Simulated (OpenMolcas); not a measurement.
# [TiH8O4F2]+ (cis-[TiF2(H2O)4]+): a chain of runs

We compute a series of 8 runs (ROHF/ANO-RCC-MB, CASSCF(1,5)/ANO-RCC-VDZP, CASPT2[IPEA 0](1,5)/ANO-RCC-VDZP, SC-NEVPT2(1,5)/ANO-RCC-VDZP, MC-PDFT[tOreLYP](1,5)/ANO-RCC-VDZP) of [TiH8O4F2]+ (cis-[TiF2(H2O)4]+). 

The results are computed with OpenMolcas 26.06.

1 further run of the same task is left out (set aside as unsound or not needed).

## Step 1: Starting point

[TiH8O4F2]+: 15 atoms, total charge +1, spin state doublet. As SMILES, `[OH2]->[Ti+](<-[OH2])(<-[OH2])(<-[OH2])([F])[F]`. The shape comes from GFN2-xTB, which is rough for such elements, and wasn't checked as a minimum. This is one conformer, not always the lowest.

Bond lengths: Ti1–F2 1.762 Å, Ti1–O3 2.104 Å, Ti1–F6 1.763 Å, Ti1–O7 2.104 Å, Ti1–O10 2.096 Å, Ti1–O13 2.096 Å, O3–H4 0.969 Å, O3–H5 0.970 Å, O7–H8 0.969 Å, O7–H9 0.970 Å, O10–H11 0.974 Å, O10–H12 0.976 Å, O13–H14 0.975 Å, O13–H15 0.976 Å. Some angles: F2–Ti1–O3 162.6°, F2–Ti1–F6 113.5°, F2–Ti1–O7 83.9°, F2–Ti1–O10 88.0°, F2–Ti1–O13 88.1°, O3–Ti1–F6 83.8°, O3–Ti1–O7 78.9°, O3–Ti1–O10 94.4°, O3–Ti1–O13 91.2°, F6–Ti1–O7 162.5°.

## Step 2: A single-point energy at ROHF/ANO-RCC-MB (DKH2) (run 1)

Input file step1.input:

```
* F2H8O4Ti Hartree-Fock

&GATEWAY
 COORD
 15
 angstrom
 Ti       0.259700       0.001220       0.258900
 F       -0.089520       0.037780       1.985850
 O        0.043820      -0.095800      -1.831810
 H       -0.389570      -0.828980      -2.294300
 H        0.905440       0.035390      -2.258210
 F        1.983880      -0.023410      -0.108490
 O       -1.833420       0.081270       0.062010
 H       -2.298970       0.827210      -0.345860
 H       -2.247820      -0.067990       0.926530
 O        0.370010       2.093360       0.311320
 H        1.263410       2.337140       0.008390
 H        0.340860       2.318240       1.260630
 O        0.338980      -2.088800       0.390570
 H        0.063580      -2.323010       1.295840
 H        1.289600      -2.303640       0.338610
 BASIS = ANO-RCC-MB
 GROUP = NoSym

&SEWARD

&SCF
 UHF
 CHARGE = 1
 SPIN = 2
 PRORBITALS = 1 2

&RASSCF
 FILEORB = $Project.UnaOrb
 SPIN = 2
 NACTEL = 1 0 0
 INACTIVE = 39
 RAS2 = 1
 OUTORBITALS = Canonical
 ORBLISTING = NoCore
```

Launch:

```
$ export MOLCAS_MEM=1860
$ pymolcas step1.input > step1.log
```

The log of the run, cut to the lines that bear on the results:

```text
--- Start Module: gateway ---
[...]
--- Stop Module: gateway /rc=_RC_ALL_IS_WELL_ ---
[...]
      Basis functions           56
[...]
--- Start Module: scf ---
[...]
       Convergence after  21 Iterations
[...]
::    Total SCF energy                              -1355.8999213379
[...]
      Total spin, S                                     0.5008104830
[...]
--- Stop Module: scf /rc=_RC_ALL_IS_WELL_ ---
[...]
--- Start Module: rasscf ---
[...]
      Number of active orbitals                  1
[...]
      Spin quantum number                      0.5
[...]
      Active orbitals                            1
[...]
      Number of CSFs                             1
[...]
      Number of root(s) required                 1
[...]
      Convergence after  4 iterations
[...]
      printout of CI-coefficients larger than  0.05 for root  1
      energy=   -1355.899386
      conf/sym  1     Coeff  Weight
             1  u   1.00000 1.00000
      Natural orbitals and occupation numbers for root  1
      sym 1:   1.000000
      ************************************************************************************************************************
      *                                                    Final results                                                     *
[...]
::    RASSCF root number  1 Total energy:  -1355.89938587
[...]
      Total electronic charge=   79.000000
      Total            charge=    1.000000
[...]
      Dipole Moment (debye):
      Origin of the operator (angstrom)=    0.1904    0.0011    0.1894
                   X= -2.2038E+00               Y= -8.1433E-03               Z= -2.1977E+00           Total=  3.1123E+00
      Center of Charge (angstrom)
[...]
--- Stop Module: rasscf /rc=_RC_ALL_IS_WELL_ ---
[...]
```

Run time: 18 s. Hardware: 1 thread of Arm Neoverse V1, shared host; peak memory 0.41 GiB.

## Step 3: The excited states at CASSCF(1,5)/ANO-RCC-VDZP (DKH2, RICD fitting, 5 states averaged) (run 2)

Input file step2.input:

```
>>> EXPORT MOLCAS_PRINT=2
&GATEWAY
COORD
15
angstrom
Ti       0.259700       0.001220       0.258900
F       -0.089520       0.037780       1.985850
O        0.043820      -0.095800      -1.831810
H       -0.389570      -0.828980      -2.294300
H        0.905440       0.035390      -2.258210
F        1.983880      -0.023410      -0.108490
O       -1.833420       0.081270       0.062010
H       -2.298970       0.827210      -0.345860
H       -2.247820      -0.067990       0.926530
O        0.370010       2.093360       0.311320
H        1.263410       2.337140       0.008390
H        0.340860       2.318240       1.260630
O        0.338980      -2.088800       0.390570
H        0.063580      -2.323010       1.295840
H        1.289600      -2.303640       0.338610
BASIS=ANO-RCC-MB
GROUP=NoSym
&SEWARD
&RASSCF
FILEORB=$CurrDir/step1.RasOrb
ALTER=1
1 43 45
SPIN=2
NACTEL=1 0 0
INACTIVE=39
RAS2=5
CIROOT=5 5 1
ORBLISTING=Nothing
>>> COPY $Project.RunFile RUNFIL1
>>> COPY $Project.RasOrb INPORB
&GATEWAY
COORD
15
angstrom
Ti       0.259700       0.001220       0.258900
F       -0.089520       0.037780       1.985850
O        0.043820      -0.095800      -1.831810
H       -0.389570      -0.828980      -2.294300
H        0.905440       0.035390      -2.258210
F        1.983880      -0.023410      -0.108490
O       -1.833420       0.081270       0.062010
H       -2.298970       0.827210      -0.345860
H       -2.247820      -0.067990       0.926530
O        0.370010       2.093360       0.311320
H        1.263410       2.337140       0.008390
H        0.340860       2.318240       1.260630
O        0.338980      -2.088800       0.390570
H        0.063580      -2.323010       1.295840
H        1.289600      -2.303640       0.338610
BASIS=ANO-RCC-VDZP
GROUP=NoSym
RICD
&SEWARD
>>> COPY $Project.RunFile RUNFIL2
&EXPBAS
&RASSCF
FILEORB=$Project.ExpOrb
SPIN=2
NACTEL=1 0 0
INACTIVE=39
RAS2=5
CIROOT=5 5 1
ORBLISTING=NoCore
ORBAPPEAR=Compact
```

Launch:

```
$ export MOLCAS_MEM=1860
$ pymolcas step2.input > step2.log
```

The log of the run:

```text
--- Start Module: gateway ---

                                              &GATEWAY

                       available to each process: 1.9 GB of memory, 1 thread

++    Symmetry information:
      ---------------------

                    Character Table for C1

                             E
                    a        1  x, y, xy, Rz, z, xz, Ry, yz, Rx, I
--

++    Basis set information:
      ----------------------

      Basis set label: TI.ANO-RCC...4S3P1D.

      Electronic valence basis set:
      ------------------
      Associated Effective Charge  22.000000 au
      Associated Actual Charge     22.000000 au
      Nuclear Model: Point charge

      Shell  nPrim  nBasis  Cartesian Spherical Contaminant
         s      21       4        X
         p      15       3        X
         d      10       1                 X

      Basis set label: F.ANO-RCC...2S1P.

      Electronic valence basis set:
      ------------------
      Associated Effective Charge   9.000000 au
      Associated Actual Charge      9.000000 au
      Nuclear Model: Point charge

      Shell  nPrim  nBasis  Cartesian Spherical Contaminant
         s      14       2        X
         p       9       1        X

      Basis set label: O.ANO-RCC...2S1P.

      Electronic valence basis set:
      ------------------
      Associated Effective Charge   8.000000 au
      Associated Actual Charge      8.000000 au
      Nuclear Model: Point charge

      Shell  nPrim  nBasis  Cartesian Spherical Contaminant
         s      14       2        X
         p       9       1        X

      Basis set label: H.ANO-RCC...1S.

      Electronic valence basis set:
      ------------------
      Associated Effective Charge   1.000000 au
      Associated Actual Charge      1.000000 au
      Nuclear Model: Point charge

      Shell  nPrim  nBasis  Cartesian Spherical Contaminant
         s       8       1        X

      Basis set label: F.ANO-RCC...2S1P.

      Electronic valence basis set:
      ------------------
      Associated Effective Charge   9.000000 au
      Associated Actual Charge      9.000000 au
      Nuclear Model: Point charge

      Shell  nPrim  nBasis  Cartesian Spherical Contaminant
         s      14       2        X
         p       9       1        X

      Basis set label: O.ANO-RCC...2S1P.

      Electronic valence basis set:
      ------------------
      Associated Effective Charge   8.000000 au
      Associated Actual Charge      8.000000 au
      Nuclear Model: Point charge

      Shell  nPrim  nBasis  Cartesian Spherical Contaminant
         s      14       2        X
         p       9       1        X

      Basis set label: H.ANO-RCC...1S.

      Electronic valence basis set:
      ------------------
      Associated Effective Charge   1.000000 au
      Associated Actual Charge      1.000000 au
      Nuclear Model: Point charge

      Shell  nPrim  nBasis  Cartesian Spherical Contaminant
         s       8       1        X

      Basis set label: O.ANO-RCC...2S1P.

      Electronic valence basis set:
      ------------------
      Associated Effective Charge   8.000000 au
      Associated Actual Charge      8.000000 au
      Nuclear Model: Point charge

      Shell  nPrim  nBasis  Cartesian Spherical Contaminant
         s      14       2        X
         p       9       1        X

      Basis set label: H.ANO-RCC...1S.

      Electronic valence basis set:
      ------------------
      Associated Effective Charge   1.000000 au
      Associated Actual Charge      1.000000 au
      Nuclear Model: Point charge

      Shell  nPrim  nBasis  Cartesian Spherical Contaminant
         s       8       1        X

      Basis set label: O.ANO-RCC...2S1P.

      Electronic valence basis set:
      ------------------
      Associated Effective Charge   8.000000 au
      Associated Actual Charge      8.000000 au
      Nuclear Model: Point charge

      Shell  nPrim  nBasis  Cartesian Spherical Contaminant
         s      14       2        X
         p       9       1        X

      Basis set label: H.ANO-RCC...1S.

      Electronic valence basis set:
      ------------------
      Associated Effective Charge   1.000000 au
      Associated Actual Charge      1.000000 au
      Nuclear Model: Point charge

      Shell  nPrim  nBasis  Cartesian Spherical Contaminant
         s       8       1        X
--

++    Molecular structure info:
      -------------------------

                    ************************************************
                    **** Cartesian Coordinates / bohr, angstrom ****
                    ************************************************

     Center  Label                x              y              z                     x              y              z
        1      TI1              0.490762       0.002305       0.489250              0.259700       0.001220       0.258900
        2      F2              -0.169168       0.071394       3.752713             -0.089520       0.037780       1.985850
        3      O3               0.082808      -0.181036      -3.461619              0.043820      -0.095800      -1.831810
[... 11 lines of this table left out ...]
       15      H15              2.436991      -4.353249       0.639880              1.289600      -2.303640       0.338610

                    ***************************************
                    *    InterNuclear Distances / bohr    *
                    ***************************************

[... 165 lines left out ...]
      weights                                0.200 0.200 0.200 0.200 0.200
[... 41 lines left out ...]
      Convergence after 13 iterations
[... 10 lines left out ...]
      printout of CI-coefficients larger than  0.05 for root  1
[... 1 line left out ...]
      conf/sym  11111     Coeff  Weight
[... 5 lines left out ...]
      energy=   -1355.884328
[... 4 lines left out ...]
      printout of CI-coefficients larger than  0.05 for root  3
[... 1 line left out ...]
      conf/sym  11111     Coeff  Weight
[... 5 lines left out ...]
      energy=   -1355.800721
[... 5 lines left out ...]
      printout of CI-coefficients larger than  0.05 for root  5
[... 1 line left out ...]
      conf/sym  11111     Coeff  Weight
[... 5 lines left out ...]
      Natural orbitals and occupation numbers for root  2
[... 5 lines left out ...]
      Natural orbitals and occupation numbers for root  4
[... 6 lines left out ...]
      *                                                    Final results                                                     *
[... 6 lines left out ...]
      RASSCF energy for state  5                  -1355.76919620
[... 12 lines left out ...]
::    RASSCF root number  1 Total energy:  -1355.89859080
[... 1 line left out ...]
::    RASSCF root number  3 Total energy:  -1355.86113313
[... 1 line left out ...]
::    RASSCF root number  5 Total energy:  -1355.76919620
[... 34 lines left out ...]
      Dipole Moment (debye):
[... 122 lines left out ...]
      Dipole Moment (debye):
[... 121 lines left out ...]
      Dipole Moment (debye):
[... 121 lines left out ...]
      Dipole Moment (debye):
[... 122 lines left out ...]
      Dipole Moment (debye):
[... 89 lines left out ...]
      Natural orbitals for root   2 are written to the RASORB.2 file
[... 1 line left out ...]
      Natural orbitals for root   4 are written to the RASORB.4 file
[... 1 line left out ...]
      Spin density orbitals for root   1 are written to the SPDORB.1 file
[... 1 line left out ...]
      Spin density orbitals for root   3 are written to the SPDORB.3 file
[... 1 line left out ...]
      Spin density orbitals for root   5 are written to the SPDORB.5 file
[... 376 lines left out ...]
      weights                                0.200 0.200 0.200 0.200 0.200
[... 38 lines left out ...]
      Convergence after 14 iterations
[... 10 lines left out ...]
      printout of CI-coefficients larger than  0.05 for root  1
[... 1 line left out ...]
      conf/sym  11111     Coeff  Weight
[... 6 lines left out ...]
      energy=   -1356.375779
[... 6 lines left out ...]
      printout of CI-coefficients larger than  0.05 for root  3
[... 1 line left out ...]
      conf/sym  11111     Coeff  Weight
[... 6 lines left out ...]
      energy=   -1356.304061
[... 6 lines left out ...]
      printout of CI-coefficients larger than  0.05 for root  5
[... 1 line left out ...]
      conf/sym  11111     Coeff  Weight
[... 5 lines left out ...]
      Natural orbitals and occupation numbers for root  2
[... 5 lines left out ...]
      Natural orbitals and occupation numbers for root  4
[... 6 lines left out ...]
      *                                                    Final results                                                     *
[... 6 lines left out ...]
      RASSCF energy for state  5                  -1356.28226604
[... 12 lines left out ...]
::    RASSCF root number  1 Total energy:  -1356.38709980
[... 1 line left out ...]
::    RASSCF root number  3 Total energy:  -1356.36014607
[... 1 line left out ...]
::    RASSCF root number  5 Total energy:  -1356.28226604
[... 127 lines left out ...]
      Dipole Moment (debye):
[... 133 lines left out ...]
      Dipole Moment (debye):
[... 133 lines left out ...]
      Dipole Moment (debye):
[... 133 lines left out ...]
      Dipole Moment (debye):
[... 93 lines left out ...]
--

      Von Neumann Entropy (Root   5) =  0.50000

      Mulliken population analysis for root number:  5
      -----------------------------------------------

++    Molecular charges:
      ------------------

      Mulliken charges per centre and basis function type
      ---------------------------------------------------

                TI1     F2      O3      H4      H5      F6      O7      H8      H9      O10     H11     H12
      1s       2.0000  2.0000  2.0001  0.6877  0.6609  2.0000  2.0001  0.6864  0.6609  2.0001  0.6598  0.6598
      2s       2.0000  1.9653  1.5868  0.0423  0.0461  1.9653  1.5876  0.0423  0.0461  1.6065  0.0452  0.0435
      2px      2.0000  1.9365  1.4401  0.0321  0.0525  1.8968  1.6891  0.0285  0.0252  1.5161  0.0516  0.0223
[... 33 lines of this table left out ...]
      N-E      2.1740 -0.7165 -0.3006  0.1630  0.1887 -0.7168 -0.3019  0.1643  0.1889 -0.3062  0.1916  0.1929

                O13     H14     H15
      1s       2.0001  0.6594  0.6593
      2s       1.6070  0.0452  0.0435
      2px      1.4163  0.0253  0.0558
[... 33 lines of this table left out ...]
      N-E     -0.3066  0.1920  0.1933

      Total electronic charge=   79.000000

      Total            charge=    1.000000
--

      Expectation values of various properties for root number:  5
      -----------------------------------------------------------

++    Molecular properties:
      ---------------------

      Charge (e):
                      =    1.0000
      Dipole Moment (debye):
      Origin of the operator (angstrom)=    0.1904    0.0011    0.1894
                   X= -3.0548E+00               Y= -1.6700E-02               Z= -3.0360E+00           Total=  4.3070E+00
      Center of Charge (angstrom)
                     X=   -0.44563146               Y=   -0.00242398               Z=   -0.44268549
      Quadrupole Moment (debye*angstrom):
      Origin of the operator (angstrom)=    0.1904    0.0011    0.1894
                  XX= -4.1159E+01              XY= -8.2120E-01              XZ= -1.1895E+00              YY= -3.0197E+01
                  YZ=  6.7042E-01              ZZ= -4.1085E+01
      In traceless form (debye*angstrom)
                  XX= -5.5184E+00              XY= -1.2318E+00              XZ= -1.7843E+00              YY=  1.0925E+01
                  YZ=  1.0056E+00              ZZ= -5.4069E+00
--

      Mulliken spin population analysis for root number:  5
      ---------------------------------------------------

++    Molecular charges:
      ------------------

      Mulliken spin population per centre and basis function type
      ---------------------------------------------------

                TI1     F2      O3      H4      H5      F6      O7      H8      H9      O10     H11     H12
      1s       0.0000  0.0000 -0.0000  0.0009 -0.0007  0.0000 -0.0000  0.0008 -0.0007 -0.0000 -0.0000 -0.0000
      2s      -0.0000  0.0032  0.0040 -0.0001 -0.0006  0.0031  0.0040 -0.0001 -0.0006  0.0000  0.0000 -0.0000
      2px     -0.0000  0.0079 -0.0000 -0.0000 -0.0000  0.0264  0.0135  0.0005  0.0003 -0.0000  0.0000  0.0000
[... 31 lines of this table left out ...]
      Total    0.9076  0.0343  0.0119  0.0013 -0.0010  0.0341  0.0120  0.0013 -0.0010 -0.0003  0.0000 -0.0000

                O13     H14     H15
      1s      -0.0000 -0.0000 -0.0000
      2s       0.0000  0.0000 -0.0000
      2px     -0.0000  0.0000  0.0000
[... 31 lines of this table left out ...]
      Total   -0.0003  0.0000 -0.0000

      Total electronic spin=    1.000000
--

      LoProp population analysis for root number:  5
      -----------------------------------------------

++    LoProp analysis:
      ----------------

++    Static properties:
      ------------------

      LoProp Charges per center

                   TI1      F2       O3       H4       H5       F6       O7       H8       H9       O10
      Nuclear     22.0000   9.0000   8.0000   1.0000   1.0000   9.0000   8.0000   1.0000   1.0000   8.0000
      Electronic -20.0877  -9.7007  -8.6781  -0.6118  -0.6075  -9.7011  -8.6779  -0.6118  -0.6077  -8.6395

      Total        1.9123  -0.7007  -0.6781   0.3882   0.3925  -0.7011  -0.6779   0.3882   0.3923  -0.6395

                   H11      H12      O13      H14      H15
      Nuclear      1.0000   1.0000   8.0000   1.0000   1.0000
      Electronic  -0.6105  -0.6079  -8.6395  -0.6106  -0.6079

      Total        0.3895   0.3921  -0.6395   0.3894   0.3921
--

      Natural Bond Order analysis for root number:  5

++    Natural Bond Order analysis
      ---------------------------
      Based on LoProp computed density
      -------------------------------------------------------------------------------------
      Atom A       Atom B       Bond Order
      -------------------------------------------------------------------------------------
      NBO located      0.938 non-bonded electrons on atom TI1
      NBO located      0.973 non-bonded electrons on atom TI1
      NBO located      0.979 non-bonded electrons on atom TI1
      NBO located      0.987 non-bonded electrons on atom TI1
      NBO located      0.998 non-bonded electrons on atom TI1
      NBO located      1.000 non-bonded electrons on atom TI1
      NBO located      1.000 non-bonded electrons on atom TI1
      NBO located      1.000 non-bonded electrons on atom TI1
      NBO located      1.000 non-bonded electrons on atom TI1
      NBO located      1.000 non-bonded electrons on atom F2
      NBO located      1.016 non-bonded electrons on atom F2
      NBO located      0.985 non-bonded electrons on atom F2
      NBO located      0.985 non-bonded electrons on atom F2
      NBO located      0.998 non-bonded electrons on atom O3
      NBO located      1.000 non-bonded electrons on atom F6
      NBO located      1.016 non-bonded electrons on atom F6
      NBO located      0.985 non-bonded electrons on atom F6
      NBO located      0.985 non-bonded electrons on atom F6
      NBO located      0.998 non-bonded electrons on atom O7
      NBO located      0.998 non-bonded electrons on atom O10
      NBO located      0.998 non-bonded electrons on atom O13
      The remaining   21.417 electrons are to be considered as diffuse
--

--

      Average orbitals are written to the RASORB file
      Natural orbitals for root   1 are written to the RASORB.1 file
      Natural orbitals for root   2 are written to the RASORB.2 file
      Natural orbitals for root   3 are written to the RASORB.3 file
      Natural orbitals for root   4 are written to the RASORB.4 file
      Natural orbitals for root   5 are written to the RASORB.5 file
      Spin density orbitals for root   1 are written to the SPDORB.1 file
      Spin density orbitals for root   2 are written to the SPDORB.2 file
      Spin density orbitals for root   3 are written to the SPDORB.3 file
      Spin density orbitals for root   4 are written to the SPDORB.4 file
      Spin density orbitals for root   5 are written to the SPDORB.5 file

--- Stop Module: rasscf /rc=_RC_ALL_IS_WELL_ ---
           step2.RasOrb step2.RasOrb.1 step2.RasOrb.2 step2.RasOrb.3 step2.RasOrb.4 step2.RasOrb.5 step2.rasscf.h5 step2.SpdOrb.1 step2.SpdOrb.2 step2.SpdOrb.3 step2.SpdOrb.4
           step2.SpdOrb.5 xmldump
--- Module rasscf spent 45 seconds ---

.##################.
.# Happy landing! #.
.##################.

    Timing: Wall=81.99 User=79.04 System=2.89
```

It took 83 s on 1 thread of Arm Neoverse V1, shared host; peak memory 0.41 GiB.

The roots found:

```tsv
excited state	energy (eV)
1	0.308
2	0.733
3	2.260
4	2.853
```

Runs 3 to 7 aren't shown in full; the table further down has their settings and results.

[end of part 1 of 2]
